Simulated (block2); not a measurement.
# NBrO (nitrosyl bromide) at DMRG/STO-6G

What is the vertical singlet–triplet gap of NBrO (nitrosyl bromide) at DMRG/STO-6G? The job is set up through a Python script.

The calculation is run with block2 0.5.4.

4 further runs of the same task are left out: 3 that didn't finish, 1 set aside as unsound or not needed.

## 1. The structure to begin with

NBrO has 3 atoms, charge 0, and is taken as a singlet. SMILES: `O=NBr`. Geometry: relaxed at PBE0-D4/def2-TZVP.

Bond lengths: O1–N2 1.126 Å, N2–Br3 2.117 Å. Angles: O1–N2–Br3 114.9°.

## 2. The energy at DMRG/STO-6G

File dmrg.py:

```python
import numpy as np
from pyscf import cc, dft, gto, mcscf, mp, scf
from pyblock2._pyscf.ao2mo import integrals as itg
from pyblock2.driver.core import DMRGDriver, SymmetryTypes

geom = """
O      0.941780    -0.646800     0.448530
N     -0.044940    -0.636480    -0.092930
Br    -0.896840     1.283280    -0.355590
"""
mol = gto.M(
    atom=geom,
    basis="sto-6g",
    charge=0,
    spin=0,
    verbose=4,
    max_memory=2000,
)
print("nao: %d" % (mol.nao))
mf = scf.RHF(mol)
mf.conv_tol = 1e-10
mf.max_cycle = 200
mf.kernel()
if not mf.converged:
    mf = mf.newton().run(mf.mo_coeff, mf.mo_occ)
print("reference energy: %.10f" % (mf.e_tot))
ref = mf
pt = mp.MP2(ref, frozen=11).run()
mycc = cc.CCSD(ref, frozen=11)
mycc.max_cycle = 150
mycc.kernel()
print("MP2 total energy: %.10f" % (pt.e_tot))
if mycc.converged:
    print("CCSD total energy: %.10f" % (mycc.e_tot))
    print(f"E(CCSD(T)): {mycc.e_tot + mycc.ccsd_t():.10f}")
    print("T1 diagnostic: %.4f" % (mycc.get_t1_diagnostic()))
ks = dft.RKS(mol, xc="hse06").set(conv_tol=1e-9, verbose=3).run()
if ks.converged:
    print(f"E(HSE06): {ks.e_tot:.8f}")
ks = dft.RKS(mol, xc="blyp").set(conv_tol=1e-9, verbose=3).run()
if ks.converged:
    print("E(BLYP): %.8f" % (ks.e_tot))
ks = dft.RKS(mol, xc="tpssh").set(conv_tol=1e-9, verbose=3).run()
if ks.converged:
    print("E(TPSSh): %.8f" % (ks.e_tot))
ks = dft.RKS(mol, xc="camb3lyp").set(conv_tol=1e-9, verbose=3).run()
if ks.converged:
    print(f"E(CAM-B3LYP): {ks.e_tot:.8f}")
occ_no, mo = mcscf.addons.make_natural_orbitals(mp.MP2(mf, frozen=11).run())
mf.mo_coeff = mo
ncas, n_elec, spin, ecore, h1e, g2e, orb_sym = itg.get_rhf_integrals(mf, ncore=11, ncas=17, pg_symm=False, g2e_symm=1)
driver = DMRGDriver(scratch="./tmp", symm_type=SymmetryTypes.SU2, stack_mem=1500 << 20, n_threads=1)
idx = driver.orbital_reordering(h1e, g2e, method="fiedler")
print("orbital order:", idx.tolist())
h1e = h1e[np.ix_(idx, idx)]
g2e = g2e[np.ix_(idx, idx, idx, idx)]
orb_sym = np.array(orb_sym)[idx]
driver.initialize_system(n_sites=ncas, n_elec=n_elec, spin=spin, orb_sym=orb_sym)
mpo = driver.get_qc_mpo(h1e=h1e, g2e=g2e, ecore=ecore, iprint=1)
occs = np.array([1.8] * 14 + [0.2] * 3)[idx]
ket = driver.get_random_mps(tag="GS", bond_dim=37, nroots=1, occs=occs)
bond_dims = [37] * 2 + [75] * 2 + [112] * 3 + [150] * 3
noises = [0.001] * 2 + [0.0001] * 2 + [0.0001] * 3 + [1e-05] * 3 + [0]
thrds = [1e-08] * 10
e = driver.dmrg(mpo, ket, n_sweeps=16, tol=1e-06, bond_dims=bond_dims, noises=noises, thrds=thrds, iprint=1)
ms, dws, es = driver.get_dmrg_results()
print("max discarded weight: %.3e" % (dws[-1]))
print(f"E(final): {e:.10f}")
dm1 = driver.get_1pdm(ket)
print("occupation numbers:", np.round(np.linalg.eigvalsh(dm1)[::-1], 5).tolist())
c_act = mf.mo_coeff[:, 11:28][:, idx]
dm_ao = c_act @ dm1 @ c_act.T + 2 * mf.mo_coeff[:, :11] @ mf.mo_coeff[:, :11].T
print("dipole / D:", np.round(scf.hf.dip_moment(mol, dm_ao, verbose=0), 4).tolist())
print("max block entropy: %.4f" % (max(driver.get_bipartite_entanglement(ket))))
csf, coef = driver.get_csf_coefficients(ket, cutoff=0.08, iprint=1)
print(f"c0^2: {np.max(np.abs(coef)) ** 2:.4f}")
ci = mcscf.CASCI(mf, 17, (14, 14))
ci.fix_spin_(ss=0)
ci.fcisolver.conv_tol = 1e-10
ci.fcisolver.max_cycle = 200
ci.kernel()
print(f"E(FCI): {ci.e_tot:.10f}")
```

On the command line:

```bash
$ python dmrg.py
```

Output:

```text
[INPUT] verbose = 4
[INPUT] num. atoms = 3
[INPUT] num. electrons = 50
[INPUT] charge = 0
[INPUT] spin (= nelec alpha-beta = 2S) = 0
[INPUT] symmetry False subgroup None
[INPUT] Mole.unit = angstrom
[INPUT] Symbol           X                Y                Z      unit          X                Y                Z       unit  Magmom
[INPUT]  1 O      0.941780000000  -0.646800000000   0.448530000000 AA    1.779706269593  -1.222274857369   0.847598858651 Bohr   0.0
[INPUT]  2 N     -0.044940000000  -0.636480000000  -0.092930000000 AA   -0.084924292038  -1.202772883763  -0.175612248756 Bohr   0.0
[INPUT]  3 Br    -0.896840000000   1.283280000000  -0.355590000000 AA   -1.694781977555   2.425047741132  -0.671967712634 Bohr   0.0

nuclear repulsion = 140.795785586863
number of shells = 14
number of NR pGTOs = 168
number of NR cGTOs = 28
basis = sto-6g
ecp = {}
CPU time:         0.50
nao: 28

[... 46 lines left out ...]
reference energy: -2688.3429331292
[... 36 lines left out ...]
CCSD converged
[... 2 lines left out ...]
CCSD total energy: -2688.5103523902
[... 23 lines left out ...]
converged SCF energy = -2690.28136467104
[... 21 lines left out ...]
converged SCF energy = -2690.41047752134
[... 11 lines left out ...]
integral symmetrize error =  0.0
integral cutoff error =  0.0
[... 59 lines left out ...]
E(final): -2688.5212160409
[... 6 lines left out ...]
Sum of weights of included CSF =    0.944284652213821
[... 1 line left out ...]
CSF          0 22002220222222222  =   -0.915325818628003
CSF          1 22002222022222222  =    0.231417011679376
CSF          2 02022220222222222  =    0.154449708342898
CSF          3 +20-22+-222222222  =    0.111042497305289
CSF          4 220+222+-2-222222  =   -0.095855084669491
CSF          5 220+222022-222222  =    0.086810821907114
c0^2: 0.8378

******** <class 'pyscf.mcscf.casci.CASCI'> ********
CAS (14e+14e, 17o), ncore = 11, nvir = 0
natorb = False
canonicalization = True
sorting_mo_energy = False
max_memory 2000 MB (current use 345 MB)
******** <class 'pyscf.fci.addons.SpinPenaltyFCISolver'> ********
max. cycles = 200
conv_tol = 1e-10
davidson only = True
linear dependence = 1e-12
level shift = 0.001
max iter space = 12
max_memory 2000 MB
nroots = 1
pspace_size = 400
spin = None
Density matrix diagonal elements [1.99999997 1.99999997 1.99999963 1.99999863 1.99999859 1.99938362
 1.99927363 1.99751116 1.97216751 1.9896347  1.97474262 1.96113601
 1.86146965 1.91850771 0.17989979 0.11911366 0.02716315]
CASCI converged
CASCI E = -2688.52121605823  E(CI) = -230.173146547387  S^2 = 0.0000000
E(FCI): -2688.5212160582
```

Run time: 2.2 min. Hardware: 1 thread of Arm Neoverse V1, shared host; peak memory 0.49 GiB.

## 3. The triplet: a single-point energy at DMRG/STO-6G

File job.py:

```python
import numpy as np
from pyscf import cc, dft, gto, mcscf, mp, scf
from pyblock2._pyscf.ao2mo import integrals as itg
from pyblock2.driver.core import DMRGDriver, SymmetryTypes

mol = gto.M(atom="""
O      1.77970627    -1.22227486     0.84759886
N     -0.08492429    -1.20277288    -0.17561225
Br    -1.69478198     2.42504774    -0.67196771
""", basis="sto-6g", unit="bohr", charge=0, spin=2, verbose=4, max_memory=2000)
print("nao: %d" % (mol.nao))
mf = scf.ROHF(mol)
mf.conv_tol = 1e-10
mf.max_cycle = 200
mf.kernel()
if not mf.converged:
    mf = mf.newton().run(mf.mo_coeff, mf.mo_occ)
print("SCF energy: %.10f" % (mf.e_tot))
# single-reference ladder for comparison
ref = scf.UHF(mol).run(mf.make_rdm1(), conv_tol=1e-10)
pt = mp.MP2(ref, frozen=11).run()
mycc = cc.CCSD(ref, frozen=11)
mycc.max_cycle = 150
mycc.kernel()
print(f"E(MP2): {pt.e_tot:.10f}")
if mycc.converged:
    print("E(CCSD): %.10f" % (mycc.e_tot))
    print(f"CCSD(T) total energy: {mycc.e_tot + mycc.ccsd_t():.10f}")
# a few density functionals on the same geometry and basis
ks = dft.UKS(mol, xc="hse06").set(conv_tol=1e-9, verbose=3).run(mf.make_rdm1())
if ks.converged:
    print(f"E(HSE06): {ks.e_tot:.8f}")
ks = dft.UKS(mol, xc="blyp").set(conv_tol=1e-9, verbose=3).run(mf.make_rdm1())
if ks.converged:
    print(f"E(BLYP): {ks.e_tot:.8f}")
ks = dft.UKS(mol, xc="tpssh").set(conv_tol=1e-9, verbose=3).run(mf.make_rdm1())
if ks.converged:
    print(f"E(TPSSh): {ks.e_tot:.8f}")
ks = dft.UKS(mol, xc="camb3lyp").set(conv_tol=1e-9, verbose=3).run(mf.make_rdm1())
if ks.converged:
    print(f"E(CAM-B3LYP): {ks.e_tot:.8f}")
# natural orbitals of MP2 give a compact matrix product state
occ_no, mo = mcscf.addons.make_natural_orbitals(mp.MP2(mf.to_uhf(), frozen=11).run())
mf.mo_coeff = mo
ncas, n_elec, spin, ecore, h1e, g2e, orb_sym = itg.get_rhf_integrals(mf, ncore=11, ncas=17, pg_symm=False, g2e_symm=1)
drv = DMRGDriver(scratch="./tmp", symm_type=SymmetryTypes.SU2, stack_mem=1500 << 20, n_threads=1)
# orbital ordering
idx = drv.orbital_reordering(h1e, g2e, method="fiedler")
print("orbital order:", idx.tolist())
h1e = h1e[np.ix_(idx, idx)]
g2e = g2e[np.ix_(idx, idx, idx, idx)]
orb_sym = np.array(orb_sym)[idx]
drv.initialize_system(n_sites=ncas, n_elec=n_elec, spin=spin, orb_sym=orb_sym)
mpo = drv.get_qc_mpo(h1e=h1e, g2e=g2e, ecore=ecore, iprint=1)
occs = np.array([1.7] * 13 + [1.0] * 2 + [0.3] * 2)[idx]
mps = drv.get_random_mps(tag="GS", bond_dim=112, nroots=1, occs=occs)
bond_dims = [112] * 3 + [150] * 3
noises = [0.0001] * 3 + [1e-05] * 3 + [0]
thrds = [1e-08] * 6
e = drv.dmrg(mpo, mps, n_sweeps=12, tol=1e-07, bond_dims=bond_dims, noises=noises, thrds=thrds, iprint=1)
ms, dws, es = drv.get_dmrg_results()
print("max discarded weight: %.3e" % (dws[-1]))
print(f"E(final): {e:.10f}")
dm1 = drv.get_1pdm(mps)
print("occupation numbers:", np.round(np.linalg.eigvalsh(dm1)[::-1], 5).tolist())
c_act = mf.mo_coeff[:, 11:28][:, idx]
dm_ao = c_act @ dm1 @ c_act.T + 2 * mf.mo_coeff[:, :11] @ mf.mo_coeff[:, :11].T
print("dipole / D:", np.round(scf.hf.dip_moment(mol, dm_ao, verbose=0), 4).tolist())
print(f"max block entropy: {max(drv.get_bipartite_entanglement(mps)):.4f}")
csf, coef = drv.get_csf_coefficients(mps, cutoff=0.1, iprint=1)
print(f"leading coefficient squared: {np.max(np.abs(coef)) ** 2:.4f}")
# exact diagonalisation in the same space
ci = mcscf.CASCI(mf, 17, (15, 13))
ci.fix_spin_(ss=2)
ci.fcisolver.conv_tol = 1e-10
ci.fcisolver.max_cycle = 200
ci.kernel()
print("exact diagonalisation: %.10f" % (ci.e_tot))
```

On the command line:

```bash
$ python job.py
```

Output:

```text
[INPUT] verbose = 4
[INPUT] num. atoms = 3
[INPUT] num. electrons = 50
[INPUT] charge = 0
[INPUT] spin (= nelec alpha-beta = 2S) = 2
[INPUT] symmetry False subgroup None
[INPUT] Mole.unit = bohr
[INPUT] Symbol           X                Y                Z      unit          X                Y                Z       unit  Magmom
[INPUT]  1 O      0.941780000215  -0.646800001392   0.448530000714 AA    1.779706270000  -1.222274860000   0.847598860000 Bohr   0.0
[INPUT]  2 N     -0.044939998922  -0.636479998009  -0.092930000658 AA   -0.084924290000  -1.202772880000  -0.175612250000 Bohr   0.0
[INPUT]  3 Br    -0.896840001294   1.283279999401  -0.355589998606 AA   -1.694781980000   2.425047740000  -0.671967710000 Bohr   0.0

nuclear repulsion = 140.795785610312
number of shells = 14
number of NR pGTOs = 168
number of NR cGTOs = 28
basis = sto-6g
ecp = {}
CPU time:         0.53
nao: 28

[... 51 lines left out ...]
converged SCF energy = -2688.32634841868
[... 138 lines left out ...]
CCSD(T) total energy: -2688.4567078735
[... 27 lines left out ...]
WARN: HOMO -0.0459721475000262 >= LUMO -0.12271735084705
[... 9 lines left out ...]
WARN: HOMO -0.0436018865234445 >= LUMO -0.122667676709393
[... 19 lines left out ...]
WARN: HOMO -0.0878731975213107 >= LUMO -0.112089971071588
[... 9 lines left out ...]
WARN: HOMO -0.0901018064782244 >= LUMO -0.112057343337956
[... 28 lines left out ...]
integral symmetrize error =  0.0
integral cutoff error =  0.0
[... 54 lines left out ...]
Sum of weights of included CSF =    0.921997789196708
[... 1 line left out ...]
CSF          0 2-022220-22222222  =    0.953403061498121
CSF          1 2-022022-22222222  =   -0.114106930213370
leading coefficient squared: 0.9090

******** <class 'pyscf.mcscf.casci.CASCI'> ********
CAS (15e+13e, 17o), ncore = 11, nvir = 0
natorb = False
canonicalization = True
sorting_mo_energy = False
max_memory 2000 MB (current use 348 MB)
******** <class 'pyscf.fci.addons.SpinPenaltyFCISolver'> ********
max. cycles = 200
conv_tol = 1e-10
davidson only = True
linear dependence = 1e-12
level shift = 0.001
max iter space = 12
max_memory 2000 MB
nroots = 1
pspace_size = 400
spin = None
Density matrix diagonal elements [1.99999999 1.99999999 1.9999995  1.99999948 1.99999902 1.99855979
 1.99810738 1.99880716 1.997157   1.9839533  1.97228646 1.96729256
 1.92504965 1.02742665 1.01419167 0.09021244 0.02695797]
CASCI converged
CASCI E = -2688.45856454001  E(CI) = -230.110497762931  S^2 = 2.0000000
exact diagonalisation: -2688.4585645400
```

Wall time 2.1 min (1 thread of Arm Neoverse V1, shared host); peak memory 0.48 GiB.

## 4. Results

Level: DMRG/STO-6G, 11 core orbitals frozen.

| quantity | value |
| --- | --- |
| run 1, DMRG/STO-6G: total energy | -2688.52122 Eh |
| run 1, DMRG/STO-6G: dipole moment (of the density that the program reports) | 1.63 D |
| run 1, DMRG/STO-6G: T1 diagnostic of the CCSD step | 0.015 |
| triplet: total energy | -2688.45856 Eh |
| triplet: dipole moment (of the density that the program reports) | 0.48 D |
| vertical energy of the triplet above the singlet | 1.705 eV |

In words: At this shape the triplet lies 1.70 eV (164 kJ/mol) above the singlet. In a minimal basis such a difference can be off by several eV, whatever the method.
